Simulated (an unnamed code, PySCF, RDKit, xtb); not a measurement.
# C6H3FZr: which of the isomers drawn lies lowest?, part 2 of 2

A sample of isomers of C6H3FZr is drawn. Aim: find which of them has the lowest free energy at 298.15 K, then its properties. The sample is small against all isomers, and the most stable one of this formula need not be in it. One structure proposed beforehand is put among the starts (marked given), to see whether the search confirms or beats it.

xtb, the unnamed code and PySCF; isolated molecules. The steps go on from the part before.

## Step 11: c300 at CCSD(T)/def2-SVP

Contents of input.yaml:

```yaml
crystal:
  periodic: [false, false, false]
  atoms:
    - {symbol: C, position_ang: [-0.415786, -0.724735, 2.525387]}
    - {symbol: C, position_ang: [-0.475732, -0.397097, 1.310881]}
    - {symbol: C, position_ang: [0.721221, 2.104780, -1.293608]}
    - {symbol: C, position_ang: [1.572487, 2.901189, -1.680320]}
    - {symbol: C, position_ang: [-0.167604, -1.361331, -0.003658]}
    - {symbol: C, position_ang: [0.178186, -2.572284, 0.006410]}
    - {symbol: F, position_ang: [-2.598322, 0.866068, -1.157578]}
    - {symbol: Zr, position_ang: [-0.792490, 0.662991, -0.587981]}
    - {symbol: H, position_ang: [-0.366238, -0.976808, 3.571240]}
    - {symbol: H, position_ang: [2.319902, 3.599063, -2.018900]}
    - {symbol: H, position_ang: [0.480335, -3.605840, -0.010983]}
basis:
  gaussian:
    orbitals: def2-SVP
total_charge: 0
correlation:
  method: ccsd_t
  frozen_orbitals: {Zr: 0, F: 1, C: 1, H: 0}
magnetization:
  spin_polarized: true
  initial_magnetization: 2
scf:
  omitted_lower_state_checks: [cluster_reference]
```

The run is started by

```console
$ dft run input.yaml --threads 2 --pin off --max-ram 6090MiB --events-out events.jsonl --progress --plain --runs-dir runs
```

Log, cut to the lines that bear on the results:

```text
Warning: RAYON_NUM_THREADS=2 ignored (pool sized by the plan → 2); use --threads N
Functional definition: HF
  name "HF"
[...]
1484 factors; integrals over basis functions are off by at most 1.4e-3 eV
[...]
mean field -10190.27488637 eV, -374.4856948579 hartree, gradient 1.9e-6 eV, S^2 2.372362; 10 other end points of the search recorded, 0 dependent functions left out
7 core orbitals not correlated: weight in the atoms' cores, before any rotation towards them, 1.000 or more for the frozen orbitals, at most 0.000 for the correlated occupied ones
reference -10190.27488637 eV, -374.4856948579 hartree; 24, 22 occupied and 113, 115 virtual orbitals, 1484 factors
second order -30.80448042 eV of doubles, -0.00000000 eV of singles
cycle   1  -30.56538456 eV  change    2.4e-1 eV  update   2.0e-1
[...]
cycle  15  -32.27190489 eV  change   -5.1e-5 eV  update   4.3e-5
perturbative correction -1.48742994 eV, -0.0546620422 hartree
Total energy: -10224.03422120 eV, -375.7263275299 hartree
Checks for a lower state left out: cluster_reference
```

Wall time 8.4 min (2 threads of Arm Neoverse V2, shared host); peak memory 3.7 GiB.

The reference is strongly spin-contaminated for c300 (⟨S²⟩ 2.37), so the correlated energies there are unreliable.

## Step 12: Putting it together

Energies in kcal/mol from c795; G adds the thermal terms to the CCSD(T)/def2-SVP energy.

```tsv
label	SMILES	spin	PBE0-D4/def2-SVP	HF/def2-SVP	MP2/def2-SVP	CCSD(T)/def2-SVP	G	share at equilibrium	T1
c795	C#[C][Zr]([F])([C]#C)[C]#C	singlet	0.0	0.0	0.0	0.0	0.0	100.0 %	0.018
c300	[CH][C][Zr]1([F])[C]([CH])[C]1[CH] ‡	triplet	61.1	66.5	91.6	73.8	74.0	< 0.1 %	0.035
```

‡ marks the bonded skeleton alone, with all bonds drawn single: no Lewis structure was assigned that passes a check against the bond lengths.

Lowest found: c795, `C#[C][Zr]([F])([C]#C)[C]#C`, a singlet. Bond lengths: C1–C2 1.227 Å, C3–C4 1.227 Å, C5–C6 1.227 Å, C2–Zr8 2.172 Å, C3–Zr8 2.172 Å, C5–Zr8 2.172 Å, F7–Zr8 1.888 Å, C1–H9 1.077 Å, C4–H10 1.077 Å, C6–H11 1.077 Å. Some angles: C1–C2–Zr8 179.4°, C4–C3–Zr8 179.4°, C6–C5–Zr8 179.4°, C2–Zr8–C3 109.2°, C2–Zr8–C5 109.2°, C2–Zr8–F7 109.7°, C3–Zr8–C5 109.2°, C3–Zr8–F7 109.7°, C5–Zr8–F7 109.7°, C2–C1–H9 179.9°.

```xyz
11

C    -0.6449    0.3205    3.1042
C    -0.6899    0.2416    1.8802
C     0.6514    1.5236   -1.1361
C     1.4514    2.3245   -1.6104
C    -0.1722   -1.9112   -0.8832
C     0.1642   -3.0441   -1.2148
F    -2.4926    0.4691   -0.9036
Zr   -0.7481    0.0963   -0.2863
H    -0.6032    0.3892    4.1787
H     2.1555    3.0265   -2.0256
H     0.4615   -4.0382   -1.5048
```

## Step 13: Density, orbitals and dipole (PBE0/def2-SVPD)

Contents of input.yaml:

```yaml
crystal:
  periodic: [false, false, false]
  atoms:
    - symbol: C
      position_ang: [-0.644905, 0.320473, 3.104197]
    - symbol: C
      position_ang: [-0.689943, 0.241614, 1.880236]
    - symbol: C
      position_ang: [0.651393, 1.523647, -1.136139]
    - symbol: C
      position_ang: [1.451448, 2.324468, -1.610409]
    - symbol: C
      position_ang: [-0.172185, -1.911233, -0.883223]
    - symbol: C
      position_ang: [0.164174, -3.044052, -1.214758]
    - symbol: F
      position_ang: [-2.492609, 0.469124, -0.903575]
    - symbol: Zr
      position_ang: [-0.748106, 0.096291, -0.286261]
    - symbol: H
      position_ang: [-0.603152, 0.389151, 4.178654]
    - symbol: H
      position_ang: [2.155515, 3.026454, -2.025648]
    - symbol: H
      position_ang: [0.461492, -4.038237, -1.504782]
basis:
  gaussian:
    orbitals: def2-SVPD
output: {forces: true, orbitals: {seedname: orbitals}}
hamiltonian:
  xc: {name: PBE0}
```

The run is started by

```console
$ dft run input.yaml --threads 2 --pin off --max-ram 6090MiB --events-out events.jsonl --progress --plain --runs-dir runs
```

Log, cut to the lines that bear on the results:

```text
Warning: RAYON_NUM_THREADS=2 ignored (pool sized by the plan → 2); use --threads N
Functional definition: PBE0
  name "PBE0"
[...]
1747 factors; their error is unknown
[...]
mean field -10247.83283383 eV, -376.6009104128 hartree, gradient 1.7e-5 eV, S^2 0.000000; 0 other end points of the search recorded, 0 dependent functions left out
[...]
reference -10247.83289322 eV, -376.6009125953 hartree; 30, 30 occupied and 171, 171 virtual orbitals, 1747 factors
Total energy: -10247.83289322 eV, -376.6009125953 hartree
Atom 0 at    -0.644905     0.320473     3.104197 Å, force    -0.000444    -0.000306    -0.005463 eV/Å
Atom 1 at    -0.689943     0.241614     1.880236 Å, force    -0.005680     0.007998     0.090192 eV/Å
Atom 2 at     0.651393     1.523647    -1.136139 Å, force     0.052011     0.063071    -0.039424 eV/Å
Atom 3 at     1.451448     2.324468    -1.610409 Å, force    -0.003829    -0.003479     0.002012 eV/Å
Atom 4 at    -0.172185    -1.911233    -0.883223 Å, force     0.016540    -0.084505    -0.028528 eV/Å
Atom 5 at     0.164174    -3.044052    -1.214758 Å, force    -0.001753     0.005038     0.001354 eV/Å
Atom 6 at    -2.492609     0.469124    -0.903575 Å, force    -0.264229     0.056473    -0.093507 eV/Å
Atom 7 at    -0.748106     0.096291    -0.286261 Å, force     0.245250    -0.052461     0.086778 eV/Å
Atom 8 at    -0.603152     0.389151     4.178654 Å, force    -0.001422    -0.002475    -0.039307 eV/Å
Atom 9 at     2.155515     3.026454    -2.025648 Å, force    -0.025676    -0.025701     0.015271 eV/Å
Atom 10 at     0.461492    -4.038237    -1.504782 Å, force    -0.010768     0.036347     0.010621 eV/Å
Dipole moment:     0.331083    -0.070871     0.117170 e Å
```

Run time: 11 s. Hardware: 2 threads of Arm Neoverse V2, shared host; peak memory 0.63 GiB.

## Step 14: Electronic excitations (TD-CAM-B3LYP/def2-SVPD)

An in-house driver calls PySCF's response routines at TD-CAM-B3LYP/def2-SVPD; it has no typed input.

Log:

```text
coarse grid: 52008 points
cycle   1  E = -375.7616150693  dE = -4.821e+00  |g| = 1.845e+00  |ddm| = 9.795e+00
cycle   2  E = -374.3906344331  dE =  1.371e+00  |g| = 2.924e+00  |ddm| = 7.593e+00
cycle   3  E = -376.7351777653  dE = -2.345e+00  |g| = 4.911e-01  |ddm| = 6.388e+00
cycle   4  E = -376.7898198294  dE = -5.464e-02  |g| = 2.206e-01  |ddm| = 1.727e+00
cycle   5  E = -376.8027456281  dE = -1.293e-02  |g| = 3.991e-02  |ddm| = 4.951e-01
cycle   6  E = -376.8032604703  dE = -5.148e-04  |g| = 1.133e-02  |ddm| = 1.101e-01
cycle   7  E = -376.8033037784  dE = -4.331e-05  |g| = 9.275e-03  |ddm| = 3.847e-02
cycle   8  E = -376.8033204915  dE = -1.671e-05  |g| = 1.362e-03  |ddm| = 1.008e-02
cycle   9  E = -376.8033214809  dE = -9.894e-07  |g| = 3.070e-04  |ddm| = 5.136e-03
final grid: 109376 points
cycle  10  E = -376.8033729840  dE = -5.369e-08  |g| = 5.605e-04  |ddm| = 3.269e-03
cycle  11  E = -376.8033727941  dE =  1.899e-07  |g| = 1.057e-03  |ddm| = 1.858e-03
cycle  12  E = -376.8033730587  dE = -2.646e-07  |g| = 4.991e-05  |ddm| = 1.269e-03
cycle  13  E = -376.8033730593  dE = -5.363e-10  |g| = 2.491e-05  |ddm| = 8.902e-05
converged SCF energy = -376.8033730593

Static polarisability (au): isotropic 111.382, principal 82.138 125.992 126.015

Singlet excitations
state   eV       nm        f      main configurations
  1   4.5015    275.4   0.00000   H-2->L 0.39, H-1->L+1 0.39
  2   4.5225    274.1   0.00002   H-1->L+1 0.23, H-2->L 0.23, H-3->L 0.15
  3   4.5226    274.1   0.00002   H-1->L 0.23, H-2->L+1 0.23, H-3->L+1 0.15
  4   4.6816    264.8   0.01821   H->L 0.52, H-3->L+1 0.26
  5   4.6816    264.8   0.01819   H->L+1 0.52, H-3->L 0.26
  6   4.7331    262.0   0.00001   H-2->L+1 0.38, H-1->L 0.38
  7   4.8366    256.3   0.00000   H->L+2 0.29, H-5->L 0.22, H-4->L+1 0.22
  8   4.9334    251.3   0.00052   H-4->L+1 0.33, H-5->L 0.33

Triplet excitations (Tamm-Dancoff, eV): 3.8779 3.8780 4.0687
```

The roots found:

```tsv
excited state	energy (eV)	strength
1	4.502	0.0000
2	4.522	0.0000
3	4.523	0.0000
4	4.682	0.0182
5	4.682	0.0182
6	4.733	0.0000
7	4.837	0.0000
8	4.933	0.0005
```

## Step 15: The cation at the same geometry (PBE0/def2-SVPD)

Contents of input.yaml:

```yaml
crystal:
  periodic: [false, false, false]
  atoms:
    - {symbol: C, position_ang: [-0.644905, 0.320473, 3.104197]}
    - {symbol: C, position_ang: [-0.689943, 0.241614, 1.880236]}
    - {symbol: C, position_ang: [0.651393, 1.523647, -1.136139]}
    - {symbol: C, position_ang: [1.451448, 2.324468, -1.610409]}
    - {symbol: C, position_ang: [-0.172185, -1.911233, -0.883223]}
    - {symbol: C, position_ang: [0.164174, -3.044052, -1.214758]}
    - {symbol: F, position_ang: [-2.492609, 0.469124, -0.903575]}
    - {symbol: Zr, position_ang: [-0.748106, 0.096291, -0.286261]}
    - {symbol: H, position_ang: [-0.603152, 0.389151, 4.178654]}
    - {symbol: H, position_ang: [2.155515, 3.026454, -2.025648]}
    - {symbol: H, position_ang: [0.461492, -4.038237, -1.504782]}
basis:
  gaussian:
    orbitals: def2-SVPD
total_charge: 1
hamiltonian:
  xc: {name: PBE0}
magnetization:
  spin_polarized: true
  initial_magnetization: 1
```

The run is started by

```console
$ dft run input.yaml --threads 2 --pin off --max-ram 6090MiB --events-out events.jsonl --progress --plain --runs-dir runs
```

Log:

```text
Warning: RAYON_NUM_THREADS=2 ignored (pool sized by the plan → 2); use --threads N
Functional definition: PBE0
  name "PBE0"
  parameter a = 0.25
  parameter kappa = 0.804
  parameter beta = 0.06672455060314922
  exchange = (1 - a)*pbe_x(kappa = kappa, mu = beta*pi^2/3) + a*exact_x
  correlation = pbe_c(beta = beta)
1747 factors; their error is unknown
mean field evaluation 1: about -10222.1161 eV, gradient 5.9e1 eV
mean field evaluation 2: about -10153.6038 eV, gradient 1.5e2 eV
mean field evaluation 4: about -10236.2248 eV, gradient 1.9e1 eV
mean field evaluation 8: about -10237.9117 eV, gradient 6.0e-1 eV
mean field evaluation 16: about -10237.9490 eV, gradient 2.6e-3 eV
mean field evaluation 32: about -10237.9490 eV, gradient 3.3e-5 eV
mean field evaluation 64: about -10237.6708 eV, gradient 2.7e0 eV
mean field -10237.94896434 eV, -376.2376849085 hartree, gradient 1.0e-5 eV, S^2 0.772706; 10 other end points of the search recorded, 0 dependent functions left out
reference -10237.94902518 eV, -376.2376871443 hartree; 30, 29 occupied and 171, 172 virtual orbitals, 1747 factors
Total energy: -10237.94902518 eV, -376.2376871443 hartree
```

Wall time 89 s (2 threads of Arm Neoverse V2, shared host); peak memory 1.1 GiB.

Difference from the parent: 9.88 eV.

## Step 16: The anion at the same geometry (PBE0/def2-SVPD)

Changes to input.yaml since step 15:

```diff
@@ -17,5 +17,3 @@
     orbitals: def2-SVPD
-total_charge: 1
-hamiltonian:
-  xc: {name: PBE0}
+total_charge: -1
 magnetization:
@@ -23 +21,5 @@
   initial_magnetization: 1
+hamiltonian:
+  xc: pbe0
+scf:
+  lower_state_search: "off"
```

The run is started by

```console
$ dft run input.yaml --threads 2 --pin off --max-ram 6090MiB --events-out events.jsonl --progress --plain --runs-dir runs
```

Log, cut to the lines that bear on the results:

```text
Warning: RAYON_NUM_THREADS=2 ignored (pool sized by the plan → 2); use --threads N
Functional definition: PBE0
  name "PBE0"
[...]
1747 factors; their error is unknown
[...]
mean field -10248.91564803 eV, -376.6407031006 hartree, gradient 1.8e-6 eV, S^2 0.758369; 0 other end points of the search recorded, 0 dependent functions left out
reference -10248.91570599 eV, -376.6407052307 hartree; 31, 30 occupied and 170, 171 virtual orbitals, 1747 factors
Total energy: -10248.91570599 eV, -376.6407052307 hartree
Checks for a lower state left out: stability, starts, cluster_reference, orbital_swaps, neighbouring_geometries, increment
```

It took 16 s on 2 threads of Arm Neoverse V2, shared host; peak memory 0.78 GiB.

Parent less the species with the added electron: 1.08 eV.

## Step 17: The triplet at the same geometry (PBE0/def2-SVPD)

Changes to input.yaml since step 16:

```diff
@@ -17,9 +17,6 @@
     orbitals: def2-SVPD
-total_charge: -1
+hamiltonian:
+  xc: pbe0
 magnetization:
   spin_polarized: true
-  initial_magnetization: 1
-hamiltonian:
-  xc: pbe0
-scf:
-  lower_state_search: "off"
+  initial_magnetization: 2
```

The run is started by

```console
$ dft run input.yaml --threads 2 --pin off --max-ram 6090MiB --events-out events.jsonl --progress --plain --runs-dir runs
```

Log:

```text
Warning: RAYON_NUM_THREADS=2 ignored (pool sized by the plan → 2); use --threads N
Functional definition: PBE0
  name "PBE0"
  parameter a = 0.25
  parameter kappa = 0.804
  parameter beta = 0.06672455060314922
  exchange = (1 - a)*pbe_x(kappa = kappa, mu = beta*pi^2/3) + a*exact_x
  correlation = pbe_c(beta = beta)
1747 factors; their error is unknown
mean field evaluation 1: about -10233.0403 eV, gradient 4.6e1 eV
mean field evaluation 2: about -10219.0404 eV, gradient 7.6e1 eV
mean field evaluation 4: about -10241.9355 eV, gradient 1.6e1 eV
mean field evaluation 8: about -10243.7766 eV, gradient 1.7e0 eV
mean field evaluation 16: about -10243.8655 eV, gradient 2.5e-1 eV
mean field evaluation 32: about -10243.8997 eV, gradient 8.5e-6 eV
mean field evaluation 64: about -10243.7435 eV, gradient 3.0e0 eV
mean field -10243.89972493 eV, -376.4563713265 hartree, gradient 8.5e-6 eV, S^2 2.007725; 10 other end points of the search recorded, 0 dependent functions left out
reference -10243.89978464 eV, -376.4563735209 hartree; 31, 29 occupied and 170, 172 virtual orbitals, 1747 factors
Total energy: -10243.89978464 eV, -376.4563735209 hartree
```

It took 93 s on 2 threads of Arm Neoverse V2, shared host; peak memory 1.2 GiB.

It lies 3.93 eV above the singlet.

## Step 18: Outcome

What follows sums up all 2 parts.

| quantity | value |
| --- | --- |
| lowest structure found | C#[C][Zr]([F])([C]#C)[C]#C, singlet |
| next finalist | [CH][C][Zr]1([F])[C]([CH])[C]1[CH] ‡, triplet, 74.0 kcal/mol higher in G |
| share at equilibrium, among the finalists | 100.0 % |
| funnel | 9 starts, 2 minima at GFN2-xTB, 2 screening runs, 2 relaxed, 2 ranked |
| dipole moment (PBE0/def2-SVPD) | 1.72 D |
| HOMO energy (PBE0/def2-SVPD) | -8.26 eV |
| LUMO energy (PBE0/def2-SVPD) | -2.66 eV |
| HOMO–LUMO gap (PBE0/def2-SVPD) | 5.59 eV |
| lowest excitation (TD-CAM-B3LYP/def2-SVPD) | 4.50 eV (f = 0.000) |
| lowest triplet excitation, same level, Tamm-Dancoff | 3.88 eV |
| vertical ionisation energy | 9.88 eV |
| vertical electron affinity | 1.08 eV |
| vertical triplet less singlet | +3.93 eV |

**Reading.** The search ends on `C#[C][Zr]([F])([C]#C)[C]#C`. Among the finalists first place is clear (74.0 kcal/mol); structures outside the list aren't covered. PBE0-D4/def2-SVP, HF/def2-SVP and MP2/def2-SVP already put its bonding pattern lowest among the structures in one piece. Spin-orbit coupling, which matters for elements this heavy, is left out. The structure proposed beforehand is the winner. Lowest found is not proven lowest: the search is finite, and each finalist counts with one conformer. Only 1 drawn pattern was tried, so whole families of isomers are missing, and the result ranks this sample alone. The lowest isomer need not be the one that is made and kept in a bottle, which depends on barriers.

‡ marks the bonded skeleton alone, with all bonds drawn single: no Lewis structure was assigned that passes a check against the bond lengths.
